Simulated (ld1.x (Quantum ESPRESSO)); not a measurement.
# Tl: generating and testing a TM potential

Task: generate the file, and judge it by its errors in other configurations, its logarithmic derivatives, its ghosts and its cutoff.

Method: ld1.x (Quantum ESPRESSO) 7.5, LDA (PW92), scalar-relativistic.

## Step 1: Settings

The settings as typed:

| Property | Result |
| --- | --- |
| element | thallium (Tl, Z = 81) |
| type | norm-conserving Troullier–Martins (Kleinman–Bylander form) |
| frozen core | [Xe] 4f14 |
| valence charge | 13 |
| reference configuration | 5d10 6s1.75 6p1.25 |
| partial waves | 6s (bound): rc 2.10 bohr; 6p (bound): rc 2.05 bohr; 5d (bound): rc 2.10 bohr |
| local potential | all-electron potential smoothed inside 1.80 bohr (lloc = -1) |
| core correction | Bessel-smoothed model core inside 1.25 bohr |

## Step 2: Generation

The input, Tl.in:

```
 &input
   title='Tl', zed=81., rel=1, dft='PW', iswitch=3,
   config='[Xe] 4f14 5d10 6s1.75 6p1.25',
   nld=3, rlderiv=2.30, eminld=-3.0, emaxld=5.0, deld=0.02
 /
 &inputp
   pseudotype=2, tm=.true., lloc=-1, rcloc=1.80,
   nlcc=.true., new_core_ps=.true., rcore=1.25,
   file_pseudopw='Tl.UPF', file_wfcaegen='ae.wfc', file_wfcncgen='nc.wfc', file_beta='beta', file_chi='chi'
 /
3
6S  1  0   1.75   0.00  2.10  2.10  0.0
6P  2  1   1.25   0.00  2.05  2.05  0.0
5D  3  2  10.00   0.00  2.10  2.10  0.0
 &test
   configts(1)='5d10 6s1.75 6p1.25'
 /
```

On the command line:

```console
$ ld1.x < Tl.in > Tl.out
```

What the program wrote to Tl.out (without the banner and most projector matrices):

```text
     Program LD1 v.7.5
     --------------------------- All-electron run ----------------------------

     Tl
     scalar relativistic calculation

     atomic number is 81.00
     dft =PW   lsd =0 sic =0 latt =0  beta=0.20 tr2=1.0E-14
     Exchange-correlation= PW
                           (   1   4   0   0   0   0   0)
     mesh =1281 r(mesh) = 100.03807 a.u. xmin = -7.00 dx = 0.01250
     1 Ry =  13.60569312 eV, c = 137.03599908

     n l     nl                  e(Ry)          e(Ha)          e(eV)
     1 0     1S 1( 2.00)     -6289.3844     -3144.6922    -85571.4345
     2 0     2S 1( 2.00)     -1119.9353      -559.9677    -15237.4962
     2 1     2P 1( 6.00)      -963.4728      -481.7364    -13108.7158
     3 0     3S 1( 2.00)      -267.3208      -133.6604     -3637.0851
     3 1     3P 1( 6.00)      -222.3035      -111.1518     -3024.5932
     4 0     4S 1( 2.00)       -59.6380       -29.8190      -811.4164
     4 1     4P 1( 6.00)       -44.8802       -22.4401      -610.6268
     3 2     3D 1(10.00)      -175.6285       -87.8143     -2389.5475
     5 0     5S 1( 2.00)        -9.6877        -4.8438      -131.8076
     5 1     5P 1( 6.00)        -5.6423        -2.8211       -76.7670
     4 2     4D 1(10.00)       -27.5916       -13.7958      -375.4022
     4 3     4F 1(14.00)        -8.4458        -4.2229      -114.9109
     5 2     5D 1(10.00)        -1.1835        -0.5918       -16.1025
     6 0     6S 1( 1.75)        -0.7471        -0.3735       -10.1643
     6 1     6P 1( 1.25)        -0.2051        -0.1026        -2.7909

     final scf error:  2.4E-15 reached in  26 iterations

     Etot =  -40469.805735 Ry,  -20234.902867 Ha, -550619.757575 eV

     Ekin =   45586.708299 Ry,   22793.354150 Ha,  620238.763607 eV
     Encl = -100958.770313 Ry,  -50479.385157 Ha,-1373614.046956 eV
     Eh   =   15636.963133 Ry,    7818.481567 Ha,  212751.721763 eV
     Exc  =    -734.706854 Ry,    -367.353427 Ha,   -9996.195989 eV

     normalization and overlap integrals

     s(1S/1S) =  1.000000  <r> =   0.0163  <r2> =    0.0004  r(max) =   0.0100
     s(2S/2S) =  1.000000  <r> =   0.0688  <r2> =    0.0056  r(max) =   0.0582
     s(2P/2P) =  1.000000  <r> =   0.0624  <r2> =    0.0048  r(max) =   0.0482
     s(3S/3S) =  1.000000  <r> =   0.1777  <r2> =    0.0361  r(max) =   0.1642
     s(3P/3P) =  1.000000  <r> =   0.1794  <r2> =    0.0373  r(max) =   0.1642
     s(4S/4S) =  1.000000  <r> =   0.3919  <r2> =    0.1733  r(max) =   0.3699
     s(4P/4P) =  1.000000  <r> =   0.4179  <r2> =    0.1985  r(max) =   0.3889
     s(3D/3D) =  1.000000  <r> =   0.1625  <r2> =    0.0309  r(max) =   0.1327
     s(5S/5S) =  1.000000  <r> =   0.8759  <r2> =    0.8603  r(max) =   0.8030
     s(5P/5P) =  1.000000  <r> =   1.0066  <r2> =    1.1450  r(max) =   0.8986
     s(4D/4D) =  1.000000  <r> =   0.4400  <r2> =    0.2236  r(max) =   0.3938
     s(4F/4F) =  1.000000  <r> =   0.4677  <r2> =    0.2630  r(max) =   0.3563
     s(5D/5D) =  1.000000  <r> =   1.3896  <r2> =    2.2732  r(max) =   1.1113
     s(6S/6S) =  1.000000  <r> =   2.4579  <r2> =    6.8945  r(max) =   2.0504
     s(6P/6P) =  1.000000  <r> =   3.7102  <r2> =   16.2007  r(max) =   2.8736

     ------------------------ End of All-electron run ------------------------

     --------------------- Generating NC pseudopotential ---------------------

      Generating local potential from pseudized AE potential:
      Matching radius rcloc =   1.8000

      Local pseudo, rcloc= 1.787 Estimated cut-off energy=     7.91 Ry

      Computing core charge for nlcc:

       r > 1.26 : true rho core
      Core charge pseudized with two Bessel functions
      Integrated core pseudo-charge :  15.58

      Wfc   6S  rcut= 2.076  Using Troullier-Martins method

      Wfc   6P  rcut= 2.025  Using Troullier-Martins method

      Wfc   5D  rcut= 2.076  Using Troullier-Martins method

     ------------------- End of pseudopotential generation -------------------

     [... the all-electron block is printed once more ...]


     Computing logarithmic derivative in   2.30901
     Computing logarithmic derivative in   2.30901
     Computing the partial wave expansion
     R is outside the sphere for l=    0 j= 0.00
     R is outside the sphere for l=    1 j= 0.00
     R is outside the sphere for l=    2 j= 0.00

     ---------------------- Testing the pseudopotential ----------------------

     Tl
     scalar relativistic calculation

     atomic number is 81.00   valence charge is 13.00
     dft =PW   lsd =0 sic =0 latt =0  beta=0.20 tr2=1.0E-14
     mesh =1281 r(mesh) = 100.03807 xmin = -7.00 dx = 0.01250

     n l     nl             e AE (Ry)        e PS (Ry)    De AE-PS (Ry)
     3 2     5D   1(10.00)       -1.18351       -1.18351        0.00000
     1 0     6S   1( 1.75)       -0.74706       -0.74706        0.00000
     2 1     6P   1( 1.25)       -0.20513       -0.20512       -0.00000

     eps = 9.0E-16  iter =  6

     Etot =  -40469.805735 Ry,  -20234.902867 Ha, -550619.757575 eV
     Etotps =  -134.189836 Ry,     -67.094918 Ha,   -1825.745723 eV

     Ekin =      63.146507 Ry,      31.573253 Ha,     859.151990 eV
     Encl =    -226.377656 Ry,    -113.188828 Ha,   -3080.024911 eV
     Ehrt =      90.512264 Ry,      45.256132 Ha,    1231.482093 eV
     Ecxc =     -51.332131 Ry,     -25.666066 Ha,    -698.409222 eV
     (Ecc =     -32.549013 Ry,     -16.274506 Ha,    -442.851880 eV)
     Epseu=     -10.138820 Ry,      -5.069410 Ha,    -137.945673 eV

     ---------------------- End of pseudopotential test ----------------------
```

Wall time 2.8 s (1 thread of Neoverse-N1, shared host). This counts the later configuration tests of the new file too.

All-electron and pseudo partial waves u(r) = r·R(r), from the program's wave files:

| r (bohr) | 5d AE | 5d PS | 6p AE | 6p PS |
| --- | --- | --- | --- | --- |
| 0.105 | 0.3178 | 0.0037 | -0.0828 | 0.0037 |
| 0.210 | -0.1293 | 0.0283 | 0.0160 | 0.0143 |
| 0.315 | -0.4617 | 0.0891 | 0.1446 | 0.0305 |
| 0.420 | -0.3532 | 0.1918 | 0.0811 | 0.0503 |
| 0.525 | -0.0327 | 0.3306 | -0.0557 | 0.0714 |
| 0.630 | 0.3085 | 0.4895 | -0.1691 | 0.0919 |
| 0.735 | 0.5851 | 0.6472 | -0.2264 | 0.1102 |
| 0.840 | 0.7756 | 0.7826 | -0.2295 | 0.1260 |
| 0.945 | 0.8874 | 0.8808 | -0.1923 | 0.1399 |
| 1.050 | 0.9370 | 0.9351 | -0.1298 | 0.1531 |
| 1.155 | 0.9421 | 0.9480 | -0.0543 | 0.1675 |
| 1.260 | 0.9170 | 0.9273 | 0.0256 | 0.1851 |
| 1.365 | 0.8731 | 0.8831 | 0.1042 | 0.2079 |
| 1.470 | 0.8183 | 0.8257 | 0.1780 | 0.2371 |
| 1.575 | 0.7583 | 0.7625 | 0.2453 | 0.2731 |
| 1.680 | 0.6968 | 0.6986 | 0.3051 | 0.3150 |
| 1.785 | 0.6363 | 0.6368 | 0.3574 | 0.3596 |
| 1.890 | 0.5783 | 0.5783 | 0.4023 | 0.4025 |
| 1.995 | 0.5235 | 0.5235 | 0.4403 | 0.4403 |
| 2.100 | 0.4726 | 0.4726 | 0.4719 | 0.4719 |
| 2.205 | 0.4257 | 0.4257 | 0.4976 | 0.4976 |
| 2.310 | 0.3828 | 0.3828 | 0.5182 | 0.5182 |
| 2.415 | 0.3436 | 0.3436 | 0.5340 | 0.5340 |
| 2.520 | 0.3082 | 0.3082 | 0.5457 | 0.5457 |
| 2.625 | 0.2761 | 0.2761 | 0.5538 | 0.5538 |
| 2.730 | 0.2472 | 0.2472 | 0.5587 | 0.5587 |

## Step 3: Configuration tests

The input, Tl.test.in:

```
 &input
   title='Tl', zed=81., rel=1, dft='PW', iswitch=2,
   config='[Xe] 4f14 5d10 6s1.75 6p1.25'
 /
 &test
   file_pseudo='Tl.UPF', nconf=10,
   configts(1)='5d10 6s1.75 6p1.25',
   configts(2)='5d10 6s2 6p1',
   configts(3)='5d10 6s2 6p0',
   configts(4)='5d10 6s1 6p0',
   configts(5)='5d10 6s0 6p0',
   configts(6)='5d10 6s1 6p2',
   configts(7)='5d9 6s2 6p1',
   configts(8)='5d10 6s2 6p1.3',
   configts(9)='5d10 6s1.75 6p1.25', lsdts(9)=1,
   configts(10)='5d10 6s2 6p1', lsdts(10)=1
 /
```

On the command line:

```console
$ ld1.x < Tl.test.in > Tl.test.out
```

Tl.test.out, the pseudopotential blocks, each with the warnings that came before it:

```text
     ---------------------- Testing the pseudopotential ----------------------

     Tl
     scalar relativistic calculation

     atomic number is 81.00   valence charge is 13.00
     dft =PW   lsd =0 sic =0 latt =0  beta=0.20 tr2=1.0E-14
     mesh =1281 r(mesh) = 100.03807 xmin = -7.00 dx = 0.01250

     n l     nl             e AE (Ry)        e PS (Ry)    De AE-PS (Ry)
     3 2     5D   1(10.00)       -1.18351       -1.18351        0.00000
     1 0     6S   1( 1.75)       -0.74706       -0.74706        0.00000
     2 1     6P   1( 1.25)       -0.20513       -0.20512       -0.00000

     eps = 4.7E-17  iter =  6

     Etot =  -40469.805735 Ry,  -20234.902867 Ha, -550619.757575 eV
     Etotps =  -134.189836 Ry,     -67.094918 Ha,   -1825.745723 eV

     Ekin =      63.146507 Ry,      31.573253 Ha,     859.151990 eV
     Encl =    -226.377655 Ry,    -113.188828 Ha,   -3080.024909 eV
     Ehrt =      90.512264 Ry,      45.256132 Ha,    1231.482090 eV
     Ecxc =     -51.332131 Ry,     -25.666066 Ha,    -698.409222 eV
     (Ecc =     -32.549013 Ry,     -16.274506 Ha,    -442.851880 eV)
     Epseu=     -10.138820 Ry,      -5.069410 Ha,    -137.945672 eV

     ---------------------- End of pseudopotential test ----------------------

     ---------------------- Testing the pseudopotential ----------------------

     Tl
     [...]
     n l     nl             e AE (Ry)        e PS (Ry)    De AE-PS (Ry)
     3 2     5D   1(10.00)       -1.14831       -1.14895        0.00063
     1 0     6S   1( 2.00)       -0.72246       -0.72259        0.00013
     2 1     6P   1( 1.00)       -0.18932       -0.18943        0.00011

     eps = 1.6E-15  iter =  6

     Etot =  -40469.940093 Ry,  -20234.970047 Ha, -550621.585612 eV
     Etotps =  -134.324230 Ry,     -67.162115 Ha,   -1827.574257 eV
     dEtot_ae =      -0.134358 Ry
     dEtot_ps =      -0.134395 Ry,   Delta E=       0.000037 Ry

     [...]
     ---------------------- End of pseudopotential test ----------------------

     ---------------------- Testing the pseudopotential ----------------------

     Tl
     [...]
     n l     nl             e AE (Ry)        e PS (Ry)    De AE-PS (Ry)
     3 2     5D   1(10.00)       -1.68900       -1.68797       -0.00103
     1 0     6S   1( 2.00)       -1.22645       -1.22659        0.00013
     2 1     6P   1( 0.00)       -0.62020       -0.62081        0.00060

     eps = 2.9E-15  iter =  9

     Etot =  -40469.542945 Ry,  -20234.771473 Ha, -550616.182140 eV
     Etotps =  -133.926840 Ry,     -66.963420 Ha,   -1822.167482 eV
     dEtot_ae =       0.262790 Ry
     dEtot_ps =       0.262996 Ry,   Delta E=      -0.000206 Ry

     [...]
     ---------------------- End of pseudopotential test ----------------------

     ---------------------- Testing the pseudopotential ----------------------

     Tl
     [...]
     n l     nl             e AE (Ry)        e PS (Ry)    De AE-PS (Ry)
     3 2     5D   1(10.00)       -2.45631       -2.45344       -0.00287
     1 0     6S   1( 1.00)       -1.89772       -1.89906        0.00134
     2 1     6P   1( 0.00)       -1.19909       -1.21057        0.01148  !

     eps = 2.9E-15  iter =  7

     Etot =  -40467.985156 Ry,  -20233.992578 Ha, -550594.987343 eV
     Etotps =  -132.367832 Ry,     -66.183916 Ha,   -1800.956103 eV
     dEtot_ae =       1.820578 Ry
     dEtot_ps =       1.822003 Ry,   Delta E=      -0.001425 Ry

     [...]
     ---------------------- End of pseudopotential test ----------------------

     Warning: n=2, l=1 expected 0 nodes, found 1
     ---------------------- Testing the pseudopotential ----------------------

     Tl
     [...]
     n l     nl             e AE (Ry)        e PS (Ry)    De AE-PS (Ry)
     3 2     5D   1(10.00)       -3.27818       -3.27345       -0.00473
     1 0     6S   1( 0.00)       -2.60633       -2.60985        0.00352
     2 1     6P   1( 0.00)       -1.81831       -1.89898        0.08067  !

     eps = 4.9E-17  iter =  7

     Etot =  -40465.736313 Ry,  -20232.868157 Ha, -550564.390277 eV
     Etotps =  -130.115897 Ry,     -65.057948 Ha,   -1770.316964 eV
     dEtot_ae =       4.069421 Ry
     dEtot_ps =       4.073939 Ry,   Delta E=      -0.004517 Ry

     [...]
     ---------------------- End of pseudopotential test ----------------------

     ---------------------- Testing the pseudopotential ----------------------

     Tl
     [...]
     n l     nl             e AE (Ry)        e PS (Ry)    De AE-PS (Ry)
     3 2     5D   1(10.00)       -1.28225       -1.27779       -0.00446
     1 0     6S   1( 1.00)       -0.81474       -0.81333       -0.00141
     2 1     6P   1( 2.00)       -0.24803       -0.24734       -0.00070

     eps = 2.5E-15  iter = 14

     Etot =  -40469.389941 Ry,  -20234.694970 Ha, -550614.100407 eV
     Etotps =  -133.774143 Ry,     -66.887072 Ha,   -1820.089942 eV
     dEtot_ae =       0.415794 Ry
     dEtot_ps =       0.415692 Ry,   Delta E=       0.000102 Ry

     [...]
     ---------------------- End of pseudopotential test ----------------------

     ---------------------- Testing the pseudopotential ----------------------

     Tl
     [...]
     n l     nl             e AE (Ry)        e PS (Ry)    De AE-PS (Ry)
     3 2     5D   1( 9.00)       -2.02339       -1.96311       -0.06027  !
     1 0     6S   1( 2.00)       -1.40329       -1.37147       -0.03182  !
     2 1     6P   1( 1.00)       -0.73712       -0.73111       -0.00602  !

     eps = 1.8E-15  iter = 11

     Etot =  -40468.366885 Ry,  -20234.183442 Ha, -550600.181019 eV
     Etotps =  -132.766450 Ry,     -66.383225 Ha,   -1806.379581 eV
     dEtot_ae =       1.438850 Ry
     dEtot_ps =       1.423385 Ry,   Delta E=       0.015465 Ry

     [...]
     ---------------------- End of pseudopotential test ----------------------

     ---------------------- Testing the pseudopotential ----------------------

     Tl
     [...]
     n l     nl             e AE (Ry)        e PS (Ry)    De AE-PS (Ry)
     3 2     5D   1(10.00)       -1.01774       -1.01914        0.00140
     1 0     6S   1( 2.00)       -0.59747       -0.59780        0.00033
     2 1     6P   1( 1.30)       -0.08274       -0.08295        0.00022

     eps = 1.0E-15  iter = 14

     Etot =  -40469.980508 Ry,  -20234.990254 Ha, -550622.135481 eV
     Etotps =  -134.364719 Ry,     -67.182360 Ha,   -1828.125137 eV
     dEtot_ae =      -0.174773 Ry
     dEtot_ps =      -0.174884 Ry,   Delta E=       0.000111 Ry

     [...]
     ---------------------- End of pseudopotential test ----------------------

     ---------------------- Testing the pseudopotential ----------------------

     Tl
     [...]
     n l     nl             e AE (Ry)        e PS (Ry)    De AE-PS (Ry)
     3 2     5D   1( 5.00)       -1.18363       -1.18483        0.00121
     1 0     6S   1( 1.00)       -0.76426       -0.76468        0.00042
     2 1     6P   1( 1.25)       -0.22462       -0.22483        0.00021
     3 2     5D   2( 5.00)       -1.17047       -1.17083        0.00036
     1 0     6S   2( 0.75)       -0.71583       -0.71601        0.00018
     2 1     6P   2( 0.00)       -0.17144       -0.17155        0.00011

     eps = 1.3E-15  iter = 12

     Etot =  -40469.825140 Ry,  -20234.912570 Ha, -550620.021593 eV
     Etotps =  -134.209293 Ry,     -67.104647 Ha,   -1826.010456 eV
     dEtot_ae =      -0.019405 Ry
     dEtot_ps =      -0.019458 Ry,   Delta E=       0.000053 Ry

     [...]
     ---------------------- End of pseudopotential test ----------------------

     ---------------------- Testing the pseudopotential ----------------------

     Tl
     [...]
     n l     nl             e AE (Ry)        e PS (Ry)    De AE-PS (Ry)
     3 2     5D   1( 5.00)       -1.14833       -1.14950        0.00117
     1 0     6S   1( 1.00)       -0.73366       -0.73401        0.00035
     2 1     6P   1( 1.00)       -0.20374       -0.20398        0.00024
     3 2     5D   2( 5.00)       -1.14196       -1.14282        0.00086
     1 0     6S   2( 1.00)       -0.70443       -0.70461        0.00018
     2 1     6P   2( 0.00)       -0.16723       -0.16735        0.00012

     eps = 6.6E-15  iter = 11

     Etot =  -40469.949121 Ry,  -20234.974560 Ha, -550621.708443 eV
     Etotps =  -134.333291 Ry,     -67.166646 Ha,   -1827.697536 eV
     dEtot_ae =      -0.143386 Ry
     dEtot_ps =      -0.143456 Ry,   Delta E=       0.000069 Ry

     [...]
     ---------------------- End of pseudopotential test ----------------------
```

Energies count from the reference configuration 5d10 6s1.75 6p1.25; the error is all-electron less pseudo. Spin-polarised rows fill open shells by Hund's rule and count from the unpolarised reference. A star marks tests that logged a warning.

| valence configuration | charge | ΔE all-electron (eV) | error AE − PS (meV) |
| --- | --- | --- | --- |
| 5d10 6s2 6p1 | 0 | -1.828 | +0.5 |
| 5d10 6s2 6p0 | +1 | 3.575 | -2.8 |
| 5d10 6s1 6p0 | +2 | 24.770 | -19 |
| 5d10 6s0 6p0 * | +3 | 55.367 | -61 |
| 5d10 6s1 6p2 | 0 | 5.657 | +1.4 |
| 5d9 6s2 6p1 | +1 | 19.577 | +210 |
| 5d10 6s2 6p1.3 | -0.3 | -2.378 | +1.5 |
| 5d10 6s1.75 6p1.25 (spin-polarised) | 0 | -0.264 | +0.7 |
| 5d10 6s2 6p1 (spin-polarised) | 0 | -1.951 | +0.9 |

## Step 4: Logarithmic derivatives

Taken from the files of the generation run. The phase is arctan(r·u′/u) with u = r·R, unwrapped, with energies in Ry. A pole is an energy at which the radial function vanishes at the test radius. The pseudo phase is shifted by a multiple of π to meet the all-electron one at the reference energy. Levels narrower than the energy grid can be missing from the poles. The last column is the largest difference on the grid between −1 and +1 Ry.

```tsv
channel	radius (bohr)	reference (Ry)	poles AE	poles PS	window around the reference with phases within 0.05 rad (Ry)	largest difference near zero (rad)
s	2.31	-0.75	1.97	1.89	below 4.2	0.003
p	2.31	-0.21	4.18	0.30	below 0.1	2.804
d	2.31	-1.18	-0.76	-0.76	below 2.6	0.003
```

Phases (rad) along the scan:

| E (Ry) | p AE | p PS | d AE | d PS |
| --- | --- | --- | --- | --- |
| -3.00 | 1.298 | 1.280 | 1.280 | 1.280 |
| -2.52 | 1.267 | 1.248 | 1.226 | 1.226 |
| -2.04 | 1.225 | 1.206 | 1.106 | 1.107 |
| -1.56 | 1.165 | 1.147 | 0.522 | 0.523 |
| -1.08 | 1.074 | 1.058 | -1.341 | -1.341 |
| -0.60 | 0.916 | 0.907 | -1.628 | -1.627 |
| -0.12 | 0.601 | 0.599 | -1.728 | -1.728 |
| 0.36 | -0.034 | -2.337 | -1.798 | -1.796 |
| 0.84 | -0.733 | -3.537 | -1.866 | -1.863 |
| 1.32 | -1.104 | -4.052 | -1.952 | -1.946 |
| 1.80 | -1.286 | -4.304 | -2.079 | -2.067 |
| 2.28 | -1.389 | -4.441 | -2.307 | -2.279 |
| 2.76 | -1.456 | -4.527 | -2.779 | -2.709 |
| 3.24 | -1.504 | -4.585 | -3.531 | -3.437 |
| 3.72 | -1.541 | -4.628 | -4.060 | -4.003 |
| 4.20 | -1.572 | -4.663 | -4.313 | -4.280 |
| 4.68 | -1.599 | -4.691 | -4.447 | -4.425 |

## Step 5: Cutoff and ghost test in a Bessel basis

A separate test, outside the generator: the pseudo-atom's Hamiltonian at the reference potential is diagonalised in spherical Bessel functions j_l(qr) that vanish at 20 bohr, with q² up to the cutoff.

All-electron valence levels (Ry): 6s -0.7471, 6p -0.2051, 5d -1.1835. The lowest levels of each channel (Ry) by cutoff; the last column sums, over occupied levels, occupation times the distance from the level at 400 Ry. A positive value at high cutoff is not a bound level.

| cutoff (Ry) | s #1 | s #2 | p #1 | d #1 | f #1 | Σ f·Δε (mRy) |
| --- | --- | --- | --- | --- | --- | --- |
| 8 | -0.7349 | -0.2524 | -0.1989 | -0.1161 | 0.1009 | 10708.1 |
| 12 | -1.8433 | -0.7349 | -0.2020 | -0.4020 | 0.1009 | 7845.2 |
| 18 | -3.2722 | -0.7433 | -0.2024 | -0.8105 | 0.1008 | 3745.3 |
| 21 | -3.5690 | -0.7456 | -0.2032 | -0.9397 | 0.1008 | 2447.6 |
| 30 | -3.8750 | -0.7476 | -0.2051 | -1.1267 | 0.1008 | 571.7 |
| 40 | -3.9249 | -0.7477 | -0.2052 | -1.1800 | 0.1008 | 38.5 |
| 50 | -3.9271 | -0.7479 | -0.2054 | -1.1836 | 0.1008 | 2.1 |
| 55 | -3.9272 | -0.7479 | -0.2054 | -1.1837 | 0.1008 | 1.6 |
| 70 | -3.9275 | -0.7479 | -0.2055 | -1.1837 | 0.1008 | 1.0 |
| 90 | -3.9276 | -0.7479 | -0.2055 | -1.1838 | 0.1008 | 0.2 |
| 400 | -3.9276 | -0.7479 | -0.2055 | -1.1838 | 0.1008 | 0.0 |

The sum stays within 10 mRy from 50 Ry and within 1 mRy from 70 Ry. The sum leaves out empty levels, which can need more. Ghost test: ghost state, bound below the all-electron valence or empty levels of the same l: s at -53.4 eV.

## Step 6: Results

| quantity | value |
| --- | --- |
| cutoffs for 10 and 1 mRy, occupied levels | 50 Ry and 70 Ry |
| bound ghosts | s at -53.44 eV |
| largest test error (AE − PS), unpolarised tests | +210 meV, for 5d9 6s2 6p1 |
| largest phase difference near zero energy, channels read | 2.804 rad |

A bound ghost (s) makes it unfit for use: electrons can fall into a state that the atom doesn't have. The worst unpolarised test, 5d9 6s2 6p1, is off by 210 meV on 19.6 eV; by total energies transferability rates as poor. By its cutoff, 50 Ry for the looser tolerance, it is of middling hardness. The slowest occupied level is 5d: taken alone it needs 50 Ry to come within 1 mRy, against 25 Ry for 6s. Of the channels read, p scatters worst near zero energy, by up to 2.80 rad. A step near π is an extra or missing state, not a misfit of shape. The pseudo curves have a pole with no partner nearby in the atom's: p at 0.30 Ry. At positive energy that is a spurious or a displaced resonance. All of this concerns the isolated atom, not yet a solid.
